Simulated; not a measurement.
# Ionising plutonium step by step, Pu⁴⁸⁺ to Pu⁷¹⁺

One table from this session's results is given with a row withheld; the runs are named, their logs left out.

Method: Dirac Kohn-Sham, exchange-only PBE, spin-unpolarised, spherical densities, finite nucleus; open shells fill j = l - 1/2 first. Code: a radial shooting solver on a logarithmic mesh, Libxc functionals.

**The atom as given**

* element: plutonium (Z = 94)
* charges: 48 to 71
* first configuration: [Kr] 4d10
* last configuration: [Ar] 3d5

Set-up of the first run:

Settings of this run:

```text
Z 94
configuration [Kr] 4d10
relativity Dirac
functional pbe,
spin unpolarised
j_filling energy
nucleus finite rms 5.8948 fm
c 137.035999084
```

Steps of the session up to this table: Pu⁴⁸⁺, [Kr] 4d10.

One table of the session follows, with a row left open; its other results are not shown here.

Sizes of the orbitals, from the radial functions (bohr):

```
level     <r>  outermost maximum (interpolated)  90 % within  nodes
3p3/2  0.1510                             0.140        0.226      1
3d3/2  0.1300                             0.108        0.202      0
3d5/2       ?                                 ?            ?      ?
4s1/2  0.2912                             0.285        0.414      3
4p1/2  0.2867                             0.280        0.413      2
4p3/2  0.3155                             0.310        0.451      2
4d3/2  0.3037                             0.293        0.444      1
4d5/2  0.3115                             0.301        0.454      1
```

**Question.** Estimate the row for 3d5/2.

The run gave: <r>: 0.1353; outermost maximum (interpolated): 0.112; 90 % within: 0.208; nodes: 0. In the column «<r>» it lies between 3d3/2 (0.1300) and 3p3/2 (0.1510).

Limits of these values: Spin polarisation and multiplet splitting are left out, so open shells lie too high by an amount that depends on their filling.

Run times: 24 timed runs behind this needed 0.09 to 0.14 s of wall time each (median 0.11 s), on one thread (processor not recorded).
